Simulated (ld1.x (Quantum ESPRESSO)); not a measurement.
# An ultrasoft potential for ytterbium, from input to tests

Do these settings give a usable potential? It is generated, then checked for transferability, scattering, ghosts and hardness.

The numbers are computed with ld1.x (Quantum ESPRESSO) 7.5 (PBEsol, scalar-relativistic, spin-unpolarised reference atom).

### Step 1. The atom and the settings

Typed settings, in words:

| Item | Value |
| --- | --- |
| element | ytterbium (Yb, Z = 70) |
| type | ultrasoft |
| frozen core | [Kr] 4d10 |
| valence charge | 24 |
| reference configuration | 4f14 5s2 5p6 5d0 6s0 6p0 (charge +2) |
| partial waves | 5s (bound): rcut 1.80, rcutus 2.10 bohr; 6s (bound, empty): rcut 1.80, rcutus 2.10 bohr; 5p (bound): rcut 2.05, rcutus 2.30 bohr; 6p (bound, empty): rcut 2.05, rcutus 2.30 bohr; 5d (bound, empty): rcut 3.05, rcutus 3.60 bohr; 5d channel at 2.85 Ry: rcut 3.05, rcutus 3.60 bohr; 4f (bound): rcut 1.00, rcutus 1.25 bohr; 4f channel at 0.8 Ry: rcut 1.00, rcutus 1.25 bohr |
| local potential | all-electron potential smoothed inside 2.95 bohr (lloc = -1) |
| core correction | not asked for |
| augmentation charge | built from norm-conserving waves at rcut, not smoothed further |

### Step 2. Generating the potential

Contents of Yb.in:

```
 &input
   title='Yb', zed=70., rel=1, dft='PBESOL', iswitch=3,
   config='[Xe] 4f14 5d0 6s0 6p0',
   nld=4, rlderiv=3.90, eminld=-7.0, emaxld=5.0, deld=0.02
 /
 &inputp
   pseudotype=3, tm=.true., lloc=-1, rcloc=2.95,
   nlcc=.false.,
   file_pseudopw='Yb.UPF', file_wfcaegen='ae.wfc', file_wfcncgen='nc.wfc', file_beta='beta', file_chi='chi', file_wfcusgen='us.wfc'
 /
8
5S  1  0   2.00   0.00  1.80  2.10  0.0
6S  2  0   0.00   0.00  1.80  2.10  0.0
5P  2  1   6.00   0.00  2.05  2.30  0.0
6P  3  1   0.00   0.00  2.05  2.30  0.0
5D  3  2   0.00   0.00  3.05  3.60  0.0
5D  3  2   0.00   2.85  3.05  3.60  0.0
4F  4  3  14.00   0.00  1.00  1.25  0.0
4F  4  3   0.00   0.80  1.00  1.25  0.0
 &test
   configts(1)='4f14 5s2 5p6 5d0 6s0 6p0'
 /
```

Run with:

```bash
$ ld1.x < Yb.in > Yb.out
```

Output in Yb.out (without the banner and most projector matrices):

```text
     Program LD1 v.7.5
     --------------------------- All-electron run ----------------------------

     Yb
     scalar relativistic calculation

     atomic number is 70.00
     dft =PBESOL   lsd =0 sic =0 latt =0  beta=0.20 tr2=1.0E-14
     Exchange-correlation= PBESOL
                           (   1   4  10   8   0   0   0)
     mesh =1269 r(mesh) =  99.63413 a.u. xmin = -7.00 dx = 0.01250
     1 Ry =  13.60569312 eV, c = 137.03599908

     n l     nl                  e(Ry)          e(Ha)          e(eV)
     1 0     1S 1( 2.00)     -4500.8211     -2250.4106    -61236.7907
     2 0     2S 1( 2.00)      -763.4606      -381.7303    -10387.4113
     2 1     2P 1( 6.00)      -673.0285      -336.5142     -9157.0187
     3 0     3S 1( 2.00)      -172.8894       -86.4447     -2352.2795
     3 1     3P 1( 6.00)      -145.6350       -72.8175     -1981.4650
     4 0     4S 1( 2.00)       -34.8500       -17.4250      -474.1582
     4 1     4P 1( 6.00)       -25.9053       -12.9527      -352.4598
     3 2     3D 1(10.00)      -112.4545       -56.2273     -1530.0214
     5 0     5S 1( 2.00)        -5.1279        -2.5640       -69.7693
     5 1     5P 1( 6.00)        -3.1008        -1.5504       -42.1886
     4 2     4D 1(10.00)       -14.1390        -7.0695      -192.3707
     4 3     4F 1(14.00)        -1.2981        -0.6490       -17.6615
     5 2     5D 1( 0.00)        -0.9778        -0.4889       -13.3036
     6 0     6S 1( 0.00)        -1.1069        -0.5534       -15.0600
     6 1     6P 1( 0.00)        -0.7559        -0.3780       -10.2849

     final scf error:  6.6E-15 reached in  31 iterations

     Etot =  -28109.503842 Ry,  -14054.751921 Ha, -382449.283115 eV

     Ekin =   30634.787932 Ry,   15317.393966 Ha,  416807.523495 eV
     Encl =  -69135.678975 Ry,  -34567.839487 Ha, -940638.831977 eV
     Eh   =   10967.606887 Ry,    5483.803444 Ha,  149221.893602 eV
     Exc  =    -576.219687 Ry,    -288.109844 Ha,   -7839.868235 eV

     normalization and overlap integrals

     s(1S/1S) =  1.000000  <r> =   0.0197  <r2> =    0.0005  r(max) =   0.0123
     s(2S/2S) =  1.000000  <r> =   0.0833  <r2> =    0.0082  r(max) =   0.0708
     s(2P/2P) =  1.000000  <r> =   0.0742  <r2> =    0.0067  r(max) =   0.0572
     s(3S/3S) =  1.000000  <r> =   0.2168  <r2> =    0.0537  r(max) =   0.1997
     s(3P/3P) =  1.000000  <r> =   0.2163  <r2> =    0.0542  r(max) =   0.1972
     s(4S/4S) =  1.000000  <r> =   0.4880  <r2> =    0.2690  r(max) =   0.4557
     s(4P/4P) =  1.000000  <r> =   0.5185  <r2> =    0.3060  r(max) =   0.4790
     s(3D/3D) =  1.000000  <r> =   0.1961  <r2> =    0.0451  r(max) =   0.1595
     s(5S/5S) =  1.000000  <r> =   1.2071  <r2> =    1.6425  r(max) =   1.0661
     s(5P/5P) =  1.000000  <r> =   1.4392  <r2> =    2.3590  r(max) =   1.2386
     s(4D/4D) =  1.000000  <r> =   0.5603  <r2> =    0.3648  r(max) =   0.4912
     s(4F/4F) =  1.000000  <r> =   0.7797  <r2> =    0.8332  r(max) =   0.4851
     s(5D/5D) =  1.000000  <r> =   2.4070  <r2> =    6.8577  r(max) =   1.8478
     s(6S/6S) =  1.000000  <r> =   3.2312  <r2> =   11.6955  r(max) =   2.8980
     s(6P/6P) =  1.000000  <r> =   4.0603  <r2> =   18.4931  r(max) =   3.6292

     ------------------------ End of All-electron run ------------------------

     --------------------- Generating US pseudopotential ---------------------

      Generating local potential from pseudized AE potential:
      Matching radius rcloc =   2.9500

      Local pseudo, rcloc= 2.934 Estimated cut-off energy=     2.64 Ry

      Wfc   5S  rcut= 1.780  Using Troullier-Martins method
      Wfc-us  5S rcutus= 2.120  Estimated cut-off energy=    12.51 Ry

      Wfc   6S  rcut= 1.780  Using Troullier-Martins method
      Wfc-us  6S rcutus= 2.120  Estimated cut-off energy=    25.64 Ry

      Wfc   5P  rcut= 2.068  Using Troullier-Martins method
      Wfc-us  5P rcutus= 2.285  Estimated cut-off energy=    16.33 Ry

      Wfc   6P  rcut= 2.068  Using Troullier-Martins method
      Wfc-us  6P rcutus= 2.285  Estimated cut-off energy=    30.50 Ry

      Wfc   5D  rcut= 3.085  Using Troullier-Martins method
      Wfc-us  5D rcutus= 3.584  Estimated cut-off energy=     9.23 Ry

      Wfc   5D  rcut= 3.085  Using Troullier-Martins method
      Wfc-us  5D rcutus= 3.584  Estimated cut-off energy=    14.08 Ry

      Wfc   4F  rcut= 1.002  Using Troullier-Martins method
      Wfc-us  4F rcutus= 1.254  Estimated cut-off energy=   101.08 Ry

      Wfc   4F  rcut= 1.002  Using Troullier-Martins method
      Wfc-us  4F rcutus= 1.254  Estimated cut-off energy=   165.68 Ry

     ------------------- End of pseudopotential generation -------------------

     [... the all-electron block is printed once more ...]


     Computing logarithmic derivative in   3.88753
     Message from routine run_pseudo:
     Warning: convergence not achieved

       Warning: n=3, l=1 expected 1 nodes, found 0
       Setting wfc to zero for this iteration
       (This warning will only be printed once per wavefunction)

     Computing logarithmic derivative in   3.88753
     Computing the partial wave expansion
     R is outside the sphere for l=    0 j= 0.00
     R is outside the sphere for l=    0 j= 0.00
     R is outside the sphere for l=    1 j= 0.00
     R is outside the sphere for l=    1 j= 0.00
     R is outside the sphere for l=    2 j= 0.00
     R is outside the sphere for l=    2 j= 0.00
     R is outside the sphere for l=    3 j= 0.00
     R is outside the sphere for l=    3 j= 0.00

     ---------------------- Testing the pseudopotential ----------------------

     Yb
     scalar relativistic calculation

     atomic number is 70.00   valence charge is 24.00
     dft =PBESOL   lsd =0 sic =0 latt =0  beta=0.20 tr2=1.0E-14
     mesh =1269 r(mesh) =  99.63413 xmin = -7.00 dx = 0.01250

     n l     nl             e AE (Ry)        e PS (Ry)    De AE-PS (Ry)
     4 3     4F   1(14.00)       -1.29810       -1.29810        0.00000
     1 0     5S   1( 2.00)       -5.12795       -5.12795       -0.00000
     2 1     5P   1( 6.00)       -3.10080       -3.10080       -0.00000
     3 2     5D   1( 0.00)       -0.97780       -0.97780        0.00000
     2 0     6S   1( 0.00)       -1.10689       -0.94067       -0.16622  !
     3 1     6P   1( 0.00)       -0.75592       -0.30624       -0.44969  !

     eps = 2.0E-10  iter =201

     Etot =  -28109.503842 Ry,  -14054.751921 Ha, -382449.283115 eV
     Etotps =  -481.539528 Ry,    -240.769764 Ha,   -6551.679041 eV

     Ekin =     109.474881 Ry,      54.737440 Ha,    1489.481632 eV
     Encl =    -937.619233 Ry,    -468.809617 Ha,  -12756.959551 eV
     Ehrt =     447.883687 Ry,     223.941843 Ha,    6093.767994 eV
     Ecxc =     -42.974507 Ry,     -21.487253 Ha,    -584.697948 eV
     Epseu=     -58.304355 Ry,     -29.152178 Ha,    -793.271167 eV

     ---------------------- End of pseudopotential test ----------------------
```

Wall time 6.7 s (1 thread of Intel Xeon 6975P-C, shared host). This counts the later configuration tests of the new file too.

Partial waves on a coarse radial grid (AE all-electron, PS pseudo):

| r (bohr) | 6p AE | 6p PS | 4f AE | 4f PS |
| --- | --- | --- | --- | --- |
| 0.180 | 0.0983 | 0.0522 | 0.4461 | 0.0073 |
| 0.360 | -0.1485 | 0.1897 | 1.0551 | 0.0932 |
| 0.540 | -0.0779 | 0.3630 | 1.1369 | 0.3235 |
| 0.720 | 0.1161 | 0.5111 | 0.9935 | 0.5954 |
| 0.900 | 0.2458 | 0.5851 | 0.8157 | 0.7196 |
| 1.080 | 0.2833 | 0.5642 | 0.6588 | 0.6546 |
| 1.260 | 0.2503 | 0.4592 | 0.5316 | 0.5316 |
| 1.440 | 0.1739 | 0.3042 | 0.4308 | 0.4308 |
| 1.620 | 0.0751 | 0.1381 | 0.3513 | 0.3513 |
| 1.800 | -0.0311 | -0.0107 | 0.2882 | 0.2882 |
| 1.980 | -0.1354 | -0.1323 | 0.2377 | 0.2377 |
| 2.160 | -0.2318 | -0.2318 | 0.1968 | 0.1968 |
| 2.340 | -0.3171 | -0.3171 | 0.1636 | 0.1636 |
| 2.520 | -0.3899 | -0.3899 | 0.1365 | 0.1365 |
| 2.700 | -0.4497 | -0.4497 | 0.1142 | 0.1142 |
| 2.880 | -0.4969 | -0.4969 | 0.0958 | 0.0958 |
| 3.060 | -0.5322 | -0.5322 | 0.0805 | 0.0805 |
| 3.240 | -0.5565 | -0.5565 | 0.0678 | 0.0678 |
| 3.420 | -0.5707 | -0.5707 | 0.0571 | 0.0571 |
| 3.600 | -0.5760 | -0.5760 | 0.0482 | 0.0482 |
| 3.780 | -0.5737 | -0.5737 | 0.0406 | 0.0406 |
| 3.960 | -0.5649 | -0.5649 | 0.0343 | 0.0343 |
| 4.140 | -0.5508 | -0.5508 | 0.0289 | 0.0289 |
| 4.320 | -0.5325 | -0.5325 | 0.0243 | 0.0243 |
| 4.500 | -0.5110 | -0.5110 | 0.0205 | 0.0205 |
| 4.680 | -0.4871 | -0.4871 | 0.0173 | 0.0173 |

[end of part 1 of 2]
